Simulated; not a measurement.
# CaZrN2: a trial structure relaxed, part 2 of 2

Where does this trial cell of CaZrN2 go when cell and atoms are let free?

DFT PBE, scalar-relativistic, plane waves, PAW.

### 4 Spin check on a coarse mesh

The input, input.yaml:

```yaml
crystal:
  lattice:
    - [4.2128714634, 0.0, 0.0]
    - [0.0, 4.2128714634, 0.0]
    - [0.0, 0.0, 6.0632766372]
  atoms:
    - { symbol: Ca, position: [0.0, 0.0, 0.0] }
    - { symbol: Zr, position: [0.0, 0.0, 0.5], spin: 1.0 }
    - { symbol: "N", position: [0.0, 0.5, 0.5] }
    - { symbol: "N", position: [0.5, 0.0, 0.5] }
basis:
  ecutwfc: 420
kpoints:
  mp_grid: { grid: [4, 4, 4] }
hamiltonian:
  xc: pbe
scf:
  occupations: { method: gaussian, width: 0.1 }
  lower_state_search: "off"
output:
  forces: true
  stress: true
  eigenvalues: true
  populations: true
magnetization:
  spin_polarized: true
```

On the command line:

```
$ dft run input.yaml --threads 1 --pin off --max-ram 2560MiB --backend cpu --events-out ev --progress --plain --runs-dir out
```

Log, cut to the lines that bear on the results:

```text
[...]
SCF converged after 19 iterations
Magnetization: 0.1256 μB (16.0628 up, 15.9372 down)
Absolute magnetization: 0.1460 μB (∫|ρ↑−ρ↓|, with the PAW one-centre terms)
Spin contamination: 0.0004 ħ² per cell (⟨S²⟩ above its minimum at these occupations)
Per-site moments (μB) at R_I (Å): [(-0.001753579838548457, 1.2505508064225002), (0.0045784062288785525, 0.86890473932625), (0.055364282099361395, 0.86890473932625), (0.055364282099361464, 0.86890473932625)]
Free energy (F): -6766.169423 eV
[...]
E sigma→0 (E₀):  -6766.164484 eV
Entropy (-TS):   -0.009878 eV (-2.470 meV/atom)
Fermi energy:    4.814303 eV
[...]
--- Forces (eV/Å), atoms counted from 1 ---
  atom   1  Ca    -0.00000000     0.00000000     0.00000000
  atom   2  Zr    -0.00000000     0.00000000     0.00000000
  atom   3  N      0.00000000    -0.00000000     0.00000000
  atom   4  N      0.00000000     0.00000000     0.00000000
[...]
--- Stress (GPa, compression-positive) ---
       -0.136507       0.000000       0.000000
        0.000000      -0.136507       0.000000
        0.000000       0.000000       0.145529
  P = ⅓ Tr σ = -0.0425 GPa (-0.425 kbar)
--- Band table (eV; the first three rows and the last of 36) ---
  k-point 0 ↑: bands = ["-42.9908", "-38.1121", "-21.4196", "-21.0864", "-21.0864", "-19.1096", "-19.1096", "-18.9807", "-8.2708", "-7.7503", "2.5840", "2.6940", "3.7341", "3.7341", "4.2224", "4.8577", "5.1100", "5.1100", "5.8162", "5.8162", "5.8868"]
[...]
--- Löwdin populations: 4 sites ---
  site symbol       q [e]    m [muB]
     0     Ca      8.7663    -0.0014
     1     Zr     11.5187    -0.0033
     2      N      5.6745     0.0665
     3      N      5.6745     0.0665
  spilling = 0.011438 (of n_electrons = 32.000000)
```

It took 6.7 s on 1 thread of Intel Xeon Platinum 8488C (Sapphire Rapids), shared host; peak memory 0.47 GiB.

By site:

```
atom  moment in the atom's sphere (μB)  Löwdin electrons
 Ca1                              0.00              8.77
 Zr2                              0.00             11.52
  N3                              0.06              5.67
  N4                              0.06              5.67
```

The Löwdin counts miss 0.37 of the 32 electrons, which the atomic orbitals do not span, so they are no charges.

The same cell is solved with trial moments on Zr. The largest site moment that stays is 0.06 μB and the cell's total 0.13 μB. The workflow keeps spin only above 0.25 μB on a site, so the next run goes without spin.

### 5 Full relaxation

The end of the coarse run is made exact in the group found at a tolerance of 0.06 Å and reduced to its primitive cell.

The input, input.yaml:

```yaml
crystal:
  lattice:
    - [4.2128714634, 0.0, 0.0]
    - [0.0, 4.2128714634, 0.0]
    - [0.0, 0.0, 6.0632766372]
  atoms:
    - { symbol: Ca, position: [0.0, 0.0, 0.0] }
    - { symbol: Zr, position: [0.0, 0.0, 0.5] }
    - { symbol: "N", position: [0.0, 0.5, 0.5] }
    - { symbol: "N", position: [0.5, 0.0, 0.5] }
basis:
  ecutwfc: 420
kpoints:
  mp_grid: { grid: [12, 12, 8] }
hamiltonian:
  xc: pbe
scf:
  occupations: { method: gaussian, width: 0.1 }
output:
  forces: true
  stress: true
  eigenvalues: true
  write_density: true
  write_potential: true
  elf: true
  volumetric_format: npy
relax:
  adjacent_minimum: "off"
  f_tol: 0.01
  max_steps: 80
  cell: { stress_tol: 0.05 }
```

On the command line:

```
$ dft run input.yaml --threads 1 --pin off --max-ram 2560MiB --backend cpu --events-out ev --progress --plain --runs-dir out
```

Log:

```text
Warning: RAYON_NUM_THREADS=1 ignored (pool sized by the plan → 1); use --threads N
[... 10 set-up lines as earlier in the session ...]
Crystal: 4 atoms, lattice volume = 107.613 Å³
Basis set: ecut = 420 eV, 2113 PW (Γ), exchange–correlation on 60×60×90 points (8 copies of the dense FFT grid, shifted against one another)
Bands: 20, of which v1, the nominal top of the filled ones, is band 16 counted from 1 (15 counted from 0)
[... 1 set-up line as earlier in the session ...]
Space group: P4/mmm (ITA 123), of the structure as read, at distance tolerance 4.8e-5 Å
k-points: 140 of 1152
[... 10 set-up lines as earlier in the session ...]
SCF iter   1: F=—  HF=-6766.095631 eV  |F-HF|=—  |Δ(HF+E_count)|=         —  Δρ=1.62e-2  dr2=4.46e-1  ethr=1.77e-3  ⟨swp⟩=7.8  Hψ=16862  notcnv=0
preconditioner: auto → LDOS  [metal: Δε(μ)=0.004 eV  Ē_g=5.296 eV  σ=0.100 eV  W_gap=0.02  n_scr=20 (ndim 8)  ℏωp=14.3 eV  f_vac=0.083  D(μ)=4.00/eV (n_scr^D=36)  β→1.0]
SCF iter   2: F=—  HF=-6766.059178 eV  |F-HF|=—  |Δ(HF+E_count)|=   3.65e-2  Δρ=5.57e-3  dr2=1.98e-2  ethr=1.39e-3  ⟨swp⟩=1.9  Hψ=4197  notcnv=0
SCF iter   3: F=—  HF=-6766.060254 eV  |F-HF|=—  |Δ(HF+E_count)|=   1.08e-3  Δρ=1.93e-3  dr2=1.79e-3  ethr=6.18e-5  ⟨swp⟩=2.5  Hψ=3811  notcnv=0
SCF iter   4: F=—  HF=-6766.060157 eV  |F-HF|=—  |Δ(HF+E_count)|=   9.73e-5  Δρ=3.98e-4  dr2=2.10e-4  ethr=5.58e-6  ⟨swp⟩=2.6  Hψ=4627  notcnv=0
SCF iter   5: F=—  HF=-6766.060171 eV  |F-HF|=—  |Δ(HF+E_count)|=   1.37e-5  Δρ=1.13e-4  dr2=2.09e-5  ethr=6.57e-7  ⟨swp⟩=2.0  Hψ=3378  notcnv=0
SCF iter   6: F=—  HF=-6766.060296 eV  |F-HF|=—  |Δ(HF+E_count)|=   1.26e-4  Δρ=3.16e-5  dr2=2.10e-6  ethr=6.53e-8  ⟨swp⟩=2.1  Hψ=3769  notcnv=0  defer=8
SCF iter   7: F=-6766.060296 eV  HF=-6766.060296 eV  |F-HF|=2.75e-8  |Δ(HF+E_count)|=   3.68e-9  Δρ=6.41e-6  dr2=5.92e-8  ethr=3.13e-10  ⟨swp⟩=7.8  Hψ=19161  notcnv=0
SCF 1 converged in 7 iterations: F = -6766.060296 eV  dr2 = 5.92e-8
relax step   1: F+E_penalty+E_count = -6766.06029620 eV  Δ(F+E_penalty+E_count) = +0.000e0 eV  max|allowed force component| = 5.818e-30 eV/Å  Δτ_max = 0.0000 Å  P = -0.024 GPa  Ω = 107.613 Å³  (7 SCF iters, dr2 threshold 1.00e-7 eV, accepted)
Crystal: 4 atoms, lattice volume = 107.722 Å³
[... 2 set-up lines as earlier in the session ...]
iter 1 solved again at ethr=1.17e-6 eV; its pass at ethr=3.10e-3 eV (dr2=3.74e-4 eV) is discarded
SCF iter   1: F=—  HF=-6766.060565 eV  |F-HF|=—  |Δ(HF+E_count)|=         —  Δρ=4.37e-4  dr2=4.04e-4  ethr=1.17e-6  ⟨swp⟩=2.0  Hψ=16099  notcnv=0
preconditioner: auto → LDOS  [metal: Δε(μ)=0.006 eV  Ē_g=5.434 eV  σ=0.100 eV  W_gap=0.03  n_scr=20 (ndim 8)  ℏωp=14.3 eV  f_vac=0.092  D(μ)=3.75/eV (n_scr^D=28)  β→1.0]
SCF iter   2: F=—  HF=-6766.060479 eV  |F-HF|=—  |Δ(HF+E_count)|=   8.58e-5  Δρ=1.61e-4  dr2=1.89e-5  ethr=1.17e-6  ⟨swp⟩=2.0  Hψ=3568  notcnv=0
SCF iter   3: F=—  HF=-6766.060606 eV  |F-HF|=—  |Δ(HF+E_count)|=   1.27e-4  Δρ=3.87e-5  dr2=2.36e-6  ethr=5.92e-8  ⟨swp⟩=2.0  Hψ=5069  notcnv=0
SCF iter   4: F=—  HF=-6766.060606 eV  |F-HF|=—  |Δ(HF+E_count)|=   2.04e-7  Δρ=1.05e-5  dr2=1.58e-7  ethr=7.37e-9  ⟨swp⟩=2.0  Hψ=3387  notcnv=0
SCF iter   5: F=-6766.060606 eV  HF=-6766.060606 eV  |F-HF|=8.57e-9  |Δ(HF+E_count)|=   6.25e-9  Δρ=3.33e-6  dr2=1.29e-8  ethr=4.88e-10  ⟨swp⟩=8.3  Hψ=17002  notcnv=0
SCF 2 converged in 5 iterations: F = -6766.060606 eV  dr2 = 1.29e-8
relax step   2: F+E_penalty+E_count = -6766.06060556 eV  Δ(F+E_penalty+E_count) = -3.094e-4 eV  max|allowed force component| = 4.328e-29 eV/Å  Δτ_max = 0.0000 Å  P = +0.031 GPa  Ω = 107.722 Å³  energy of the carried Pulay correction = -1.062e-4 eV  (5 SCF iters, dr2 threshold 1.56e-7 eV, accepted)
Crystal: 4 atoms, lattice volume = 107.956 Å³
Basis set: ecut = 420 eV, 2121 PW (Γ), exchange–correlation on 60×60×90 points (8 copies of the dense FFT grid, shifted against one another)
iter 1 solved again at ethr=9.02e-7 eV; its pass at ethr=3.10e-3 eV (dr2=2.89e-4 eV) is discarded
SCF iter   1: F=—  HF=-6766.060390 eV  |F-HF|=—  |Δ(HF+E_count)|=         —  Δρ=3.24e-4  dr2=2.93e-4  ethr=9.02e-7  ⟨swp⟩=2.0  Hψ=16083  notcnv=0
preconditioner: auto → LDOS  [metal: Δε(μ)=0.006 eV  Ē_g=5.427 eV  σ=0.100 eV  W_gap=0.03  n_scr=20 (ndim 8)  ℏωp=14.3 eV  f_vac=0.091  D(μ)=3.76/eV (n_scr^D=28)  β→1.0]
SCF iter   2: F=—  HF=-6766.060325 eV  |F-HF|=—  |Δ(HF+E_count)|=   6.44e-5  Δρ=1.31e-4  dr2=1.29e-5  ethr=9.02e-7  ⟨swp⟩=2.0  Hψ=3537  notcnv=0
SCF iter   3: F=—  HF=-6766.060449 eV  |F-HF|=—  |Δ(HF+E_count)|=   1.24e-4  Δρ=2.39e-5  dr2=1.28e-6  ethr=4.02e-8  ⟨swp⟩=2.0  Hψ=5079  notcnv=0
SCF iter   4: F=—  HF=-6766.060449 eV  |F-HF|=—  |Δ(HF+E_count)|=   1.32e-7  Δρ=5.40e-6  dr2=7.21e-8  ethr=3.99e-9  ⟨swp⟩=2.1  Hψ=3494  notcnv=0
SCF iter   5: F=-6766.060449 eV  HF=-6766.060449 eV  |F-HF|=1.82e-11  |Δ(HF+E_count)|=   7.14e-9  Δρ=1.40e-6  dr2=1.36e-9  ethr=1.11e-10  ⟨swp⟩=8.1  Hψ=16576  notcnv=0
the search or the solves at the SCF's close seem to have found levels that the self-consistency loop had missed (the run counts 1). By its estimate they hold under 1e-12 electrons; where the run keeps them, the occupations were computed again with them
SCF 3 converged in 5 iterations: F = -6766.060449 eV  dr2 = 1.36e-9
relax step   3: F+E_penalty+E_count = -6766.06044915 eV  Δ(F+E_penalty+E_count) = +1.564e-4 eV  max|allowed force component| = 9.269e-30 eV/Å  Δτ_max = 0.0000 Å  P = -0.014 GPa  Ω = 107.956 Å³  energy of the carried Pulay correction = -3.517e-4 eV  (5 SCF iters, dr2 threshold 3.56e-8 eV, accepted)
Initial wavefunctions: pseudopotential atomic-orbital guess (no wavefunctions were taken with the density)
iter 1 solved again at ethr=5.26e-6 eV; its pass at ethr=3.10e-3 eV (dr2=1.68e-3 eV) is discarded
SCF iter   1: F=—  HF=-6766.060718 eV  |F-HF|=—  |Δ(HF+E_count)|=         —  Δρ=1.95e-5  dr2=4.99e-8  ethr=5.26e-6  ⟨swp⟩=2.4  Hψ=23148  notcnv=0
eigensolver tolerance schedule: the retry pair's looser diagonalisation over-reported the residual by 33718.01 of it (diagonalisation noise at an unbounded share of the residual, at the tolerance the schedule requests for it); recorded, not acted on — ethr = c·dr2/N_el stays at c = 1.0e-1
preconditioner: auto → LDOS  [metal: Δε(μ)=0.006 eV  Ē_g=5.431 eV  σ=0.100 eV  W_gap=0.03  n_scr=20 (ndim 8)  ℏωp=14.3 eV  f_vac=0.091  D(μ)=3.75/eV (n_scr^D=28)  β→1.0]
SCF iter   2: F=—  HF=-6766.060842 eV  |F-HF|=—  |Δ(HF+E_count)|=   1.24e-4  Δρ=9.94e-6  dr2=3.25e-8  ethr=1.56e-10  ⟨swp⟩=3.2  Hψ=6068  notcnv=0
SCF iter   3: F=—  HF=-6766.060842 eV  |F-HF|=—  |Δ(HF+E_count)|=   1.17e-9  Δρ=2.76e-6  dr2=2.12e-9  ethr=1.01e-10  ⟨swp⟩=1.0  Hψ=2800  notcnv=0
SCF iter   4: F=—  HF=-6766.060842 eV  |F-HF|=—  |Δ(HF+E_count)|=   3.22e-9  Δρ=5.32e-7  dr2=3.24e-10  ethr=6.61e-12  ⟨swp⟩=2.1  Hψ=4601  notcnv=0
SCF iter   5: F=-6766.060842 eV  HF=-6766.060842 eV  |F-HF|=3.64e-12  |Δ(HF+E_count)|=  2.36e-11  Δρ=1.26e-7  dr2=9.21e-12  ethr=1.00e-12  ⟨swp⟩=4.4  Hψ=13959  notcnv=0
SCF 4 converged in 5 iterations: F = -6766.060842 eV  dr2 = 9.21e-12
relax step   4: F+E_penalty+E_count = -6766.06084206 eV  Δ(F+E_penalty+E_count) = -3.929e-4 eV  max|allowed force component| = 1.095e-29 eV/Å  Δτ_max = 0.0000 Å  P = -0.008 GPa  Ω = 107.956 Å³  stress off target by 1.55e-2 GPa  SCF on the basis re-selected at this cell (its energy is not comparable with the rows above)  (5 SCF iters)
basis re-selected at this cell: Δ(F+E_penalty+E_count) = -3.929e-4 eV, ΔP = +0.006 GPa vs the last step (what re-selecting the basis moved, of the pressure what is left beyond the Pulay correction that the steps carried, after the strain that the cell walked since its last selection, with what the two solves' SCF thresholds leave and, on support functions, any second-order correction that the steps lacked; it is no measure of the basis error at this ecutwfc). This SCF's stress stands 1.55e-2 GPa from its target on what of the cell is left free (relax.cell.stress_tol is 5.00e-2 GPa) and its largest allowed force component is 1.09e-29 eV/Å (relax.f_tol is 1.00e-2 eV/Å): within both
SCF converged after 5 iterations
Free energy (F): -6766.060842 eV
Harris-Foulkes:  -6766.060842 eV  (|F-HF|=3.64e-12)
Internal energy: -6766.042076 eV  (E = F + TS)
E sigma→0 (E₀):  -6766.051459 eV
Entropy (-TS):   -0.018766 eV (-4.691 meV/atom)
Fermi energy:    4.739601 eV
--- Per-component energies (eV) ---
  E_band       = -399.918906
  E_kinetic    = 859.734659
  E_local      = -2780.954364  (includes V_loc(G=0)·N_el)
  E_nonlocal   = 235.056370
  E_hartree    = 987.421615
  E_xc         = -414.382794
  E_vxc        = -508.308505  (∫ρ·V_xc dr)
  E_paw        = -4064.490681  (= ΣΔE_a)
  E_vpaw       = -180.290516  (= ΣTr[D̂ρ^β])
  E_aug_tail   = 0.000190  (compensation charges beyond the density's cutoff)
  E_ewald      = -1588.427072
  E_smearing   = -0.018766  (= −TS)
  E_closure    = 0.000000  (closes the sum)
  Σ components = -6766.060842   (vs F -6766.060842, Δ=0.00e0)
--- Forces (eV/Å), atoms counted from 1 ---
  atom   1  Ca     0.00000000     0.00000000     0.00000000
  atom   2  Zr    -0.00000000     0.00000000     0.00000000
  atom   3  N      0.00000000    -0.00000000     0.00000000
  atom   4  N      0.00000000    -0.00000000     0.00000000
  max |Σ_I F_I| component: 6.71e-30 eV/Å
--- Stress (GPa, compression-positive) ---
       -0.015489       0.000000       0.000000
        0.000000      -0.015489       0.000000
        0.000000       0.000000       0.006547
  P = ⅓ Tr σ = -0.0081 GPa (-0.081 kbar)
--- Band table (eV; the first three rows and the last of 140) ---
  k-point 0: bands = ["-43.0308", "-38.2412", "-21.4771", "-21.1170", "-21.1170", "-19.2284", "-19.2284", "-19.1207", "-8.2154", "-7.6923", "2.5111", "2.6947", "3.8008", "3.8008", "4.2517", "4.7759", "5.1979", "5.1979", "5.7697", "5.7697"]
  k-point 1: bands = ["-43.0308", "-38.2413", "-21.4697", "-21.1169", "-21.1169", "-19.2286", "-19.2286", "-19.1310", "-8.2144", "-7.6921", "2.2122", "3.1015", "3.7967", "3.7967", "4.2129", "4.8384", "5.1960", "5.1960", "5.8500", "5.8500"]
  k-point 2: bands = ["-43.0307", "-38.2416", "-21.4518", "-21.1166", "-21.1166", "-19.2290", "-19.2290", "-19.1560", "-8.2121", "-7.6917", "1.9406", "3.6925", "3.7869", "3.7869", "4.1286", "4.9853", "5.1923", "5.1923", "5.9907", "6.0811"]
  k-point 139: bands = ["-43.0269", "-38.2391", "-21.4141", "-21.2338", "-21.2338", "-19.2561", "-19.2561", "-19.1867", "-6.6502", "-6.6502", "1.0903", "1.3043", "1.3495", "2.3286", "2.3286", "5.4609", "5.8295", "5.8532", "6.1638", "6.3121"]
--- Relaxed structure (3 steps of the walk, 3 accepted, 1 SCFs on fresh bases) ---
  F+E_penalty+E_count = -6766.06084206 eV   max|allowed force component| = 1.095e-29 eV/Å   (the final SCF, on the basis selected at the relaxed cell)
  cell:  # Å, volume = 107.9559 Å³
    - [4.209172625774778, -2.1322630141506291e-35, 0.0]
    - [-2.1322630141506291e-35, 4.209172625774778, 0.0]
    - [0.0, 0.0, 6.093303634971187]
  atoms:
    - { symbol: Ca, position: [-1.3951224966564778e-37, 1.1160979973251824e-38, 0.0] }
    - { symbol: Zr, position: [5.747904686224689e-37, 5.580489986625912e-38, 0.5] }
    - { symbol: N, position: [-6.529173284352317e-37, 0.5000000000000001, 0.5] }
    - { symbol: N, position: [0.5000000000000001, 1.1160979973252187e-38, 0.5] }
```

It took 48 s on 1 thread of Intel Xeon Platinum 8488C (Sapphire Rapids), shared host; peak memory 0.63 GiB.

Step by step:

```csv
step,energy from step 1 (eV/cell),largest force component (eV/Å),pressure (GPa),volume (Å³)
1,0.0000,0.0000,-0.02,107.61
2,-0.0003,0.0000,0.03,107.72
3,-0.0002,0.0000,-0.01,107.96
4,-0.0005,0.0000,-0.01,107.96
```

Step 1 is the start. Step 4 repeats the geometry before it on a plane-wave basis chosen anew for that cell, so its energy need not be comparable with the rows above.

|  | before | after | change |
| --- | --- | --- | --- |
| a (Å) | 4.213 | 4.209 | -0.1 % |
| b (Å) | 4.213 | 4.209 | -0.1 % |
| c (Å) | 6.063 | 6.093 | +0.5 % |
| volume (Å³/atom) | 26.90 | 26.99 | +0.3 % |
| shortest distance (Å) | 2.106 | 2.105 | -0.1 % |
| space group (0.01 Å) | P4/mmm | P4/mmm | same |

Forces and stress were held to the start's 16 operations: a distortion of lower symmetry was not tested.

Density in a lattice plane of the grid's cell (edges 4.21 and 6.09 Å, at 0.000 of the third edge), which holds Ca and Zr and N.

Values in e/Å³, 12 rows by 8 columns:
```
3.72 1.58 0.15 0.03 0.03 0.03 0.15 1.58
0.41 0.21 0.07 0.04 0.03 0.04 0.07 0.21
0.17 0.12 0.08 0.07 0.07 0.07 0.08 0.12
0.66 0.32 0.15 0.22 0.31 0.22 0.15 0.32
3.76 1.98 0.44 1.04 2.02 1.04 0.44 1.98
2.89 3.50 0.79 2.30 3.52 2.30 0.79 3.50
3.76 1.98 0.44 1.04 2.02 1.04 0.44 1.98
0.66 0.32 0.15 0.22 0.31 0.22 0.15 0.32
0.17 0.12 0.08 0.07 0.07 0.07 0.08 0.12
0.41 0.21 0.07 0.04 0.03 0.04 0.07 0.21
3.72 1.58 0.15 0.03 0.03 0.03 0.15 1.58
6.95 3.56 0.29 0.03 0.02 0.03 0.29 3.56
```
Columns run along the first of these edges and rows up along the second, over one cell in 8 and 12 even steps from the bottom left corner. Atoms in the plane (fractional): Ca at (1.00, 0.00), Zr at (0.00, 0.50), N at (0.50, 0.50).

ELF in the same plane.

Ten even steps from '0' (0.02) to '9' (0.86):
```
9998300121003899
9984100222001489
6531012232210135
2111223333322111
3322233343332223
3211135666531112
7631157888751136
9973269989962379
4796379747973697
0487389505983784
4796379747973697
9973269989962379
7631157888751136
3211135666531112
3322233343332223
2111223333322111
6531012232210135
9984100222001489
9998300121003899
8999400121004999
```
Columns run along the first of these edges and rows up along the second, over one cell in 16 and 20 even steps from the bottom left corner. Atoms in the plane (fractional): Ca at (1.00, 0.00), Zr at (0.00, 0.50), N at (0.50, 0.50).

Both are smooth fields of the valence electrons: close to the nuclei they are not physical.

The highest ELF values outside the cores: 0.88 in the shell around N, 0.6 Å from N.

### 6 Variant: xc rpbe

The input, input.yaml:

```yaml
crystal:
  lattice:
    - [4.2091726258, 0.0, 0.0]
    - [0.0, 4.2091726258, 0.0]
    - [0.0, 0.0, 6.093303635]
  atoms:
    - { symbol: Ca, position: [0.0, 0.0, 0.0] }
    - { symbol: Zr, position: [0.0, 0.0, 0.5] }
    - { symbol: "N", position: [0.0, 0.5, 0.5] }
    - { symbol: "N", position: [0.5, 0.0, 0.5] }
basis:
  ecutwfc: 420
kpoints:
  mp_grid: { grid: [12, 12, 8] }
hamiltonian:
  xc: rpbe
scf:
  occupations: { method: gaussian, width: 0.1 }
output:
  forces: true
  eigenvalues: true
  stress: true
```

On the command line:

```
$ dft run input.yaml --threads 1 --pin off --max-ram 2560MiB --backend cpu --events-out ev --progress --plain --runs-dir out
```

Log, cut to the lines that bear on the results:

```text
Warning: RAYON_NUM_THREADS=1 ignored (pool sized by the plan → 1); use --threads N
[...]
[... 4 set-up lines as earlier in the session ...]
Functional definition: RPBE
[...]
Crystal: 4 atoms, lattice volume = 107.956 Å³
Basis set: ecut = 420 eV, 2121 PW (Γ), exchange–correlation on 60×60×90 points (8 copies of the dense FFT grid, shifted against one another)
Bands: 20, of which v1, the nominal top of the filled ones, is band 16 counted from 1 (15 counted from 0)
[... 2 set-up lines as earlier in the session ...]
k-points: 140 of 1152
[...]
SCF converged after 7 iterations
Free energy (F): -6780.435879 eV
[...]
E sigma→0 (E₀):  -6780.426456 eV
Entropy (-TS):   -0.018846 eV (-4.712 meV/atom)
Fermi energy:    4.895008 eV
[...]
--- Forces (eV/Å), atoms counted from 1 ---
  atom   1  Ca     0.00000000    -0.00000000     0.00000000
  atom   2  Zr     0.00000000    -0.00000000    -0.00000000
  atom   3  N      0.00000000    -0.00000000     0.00000000
  atom   4  N      0.00000000     0.00000000     0.00000000
[...]
--- Stress (GPa, compression-positive) ---
        1.542889      -0.000000      -0.000000
       -0.000000       1.542889      -0.000000
       -0.000000      -0.000000       1.019253
  P = ⅓ Tr σ = 1.3683 GPa (13.683 kbar)
--- Band table (eV; the first three rows and the last of 140) ---
  k-point 0: bands = ["-42.9171", "-38.2494", "-21.3732", "-20.9985", "-20.9985", "-19.1839", "-19.1839", "-19.0648", "-8.1482", "-7.6388", "2.6822", "2.8445", "3.9566", "3.9566", "4.3926", "4.9310", "5.3479", "5.3479", "5.9360", "5.9360"]
[...]
```

Wall time 13 s (1 thread of Intel Xeon Platinum 8488C (Sapphire Rapids), shared host); peak memory 0.6 GiB.

```
    run     ending   energy change  pressure (GPa)  gap (eV)  force (eV/Å)  cycles  time
 step 5  converged               -             0.0      0.00          0.00       -  48 s
variant  converged  not comparable             1.4      0.00          0.00       7  13 s
```

After a change of functional the difference of the totals has no physical meaning; the pressure goes from 0.0 to 1.4 GPa. At this fixed cell a higher pressure means that this functional prefers a larger volume than the reference.

### 7 Outcome

What follows sums up all 2 parts. Changes of volume or cell count from the first structure of part 1.

```
                                                              quantity                                                                      value
                                symmetry at the end (tolerance 0.05 Å)                                               space group P4/mmm (No. 123)
                                                     conventional cell  a = 4.209 Å, b = 4.209 Å, c = 6.093 Å, α = 90.00°, β = 90.00°, γ = 90.00°
                                                                volume                                                              26.99 Å³/atom
energy over the elements (uncorrected; H, N, O, F and Cl as molecules)                                                              +0.67 eV/atom
                                                       gap on the mesh                                                               none (metal)
```

The space group P4/mmm (No. 123) is kept, and the volume per atom grows by 52.1 % from the first guess. With a positive formation energy it can't be a ground state. No finished test with a distortion of lower symmetry is shown, so the end may be a saddle point. Other magnetic orders were not searched.
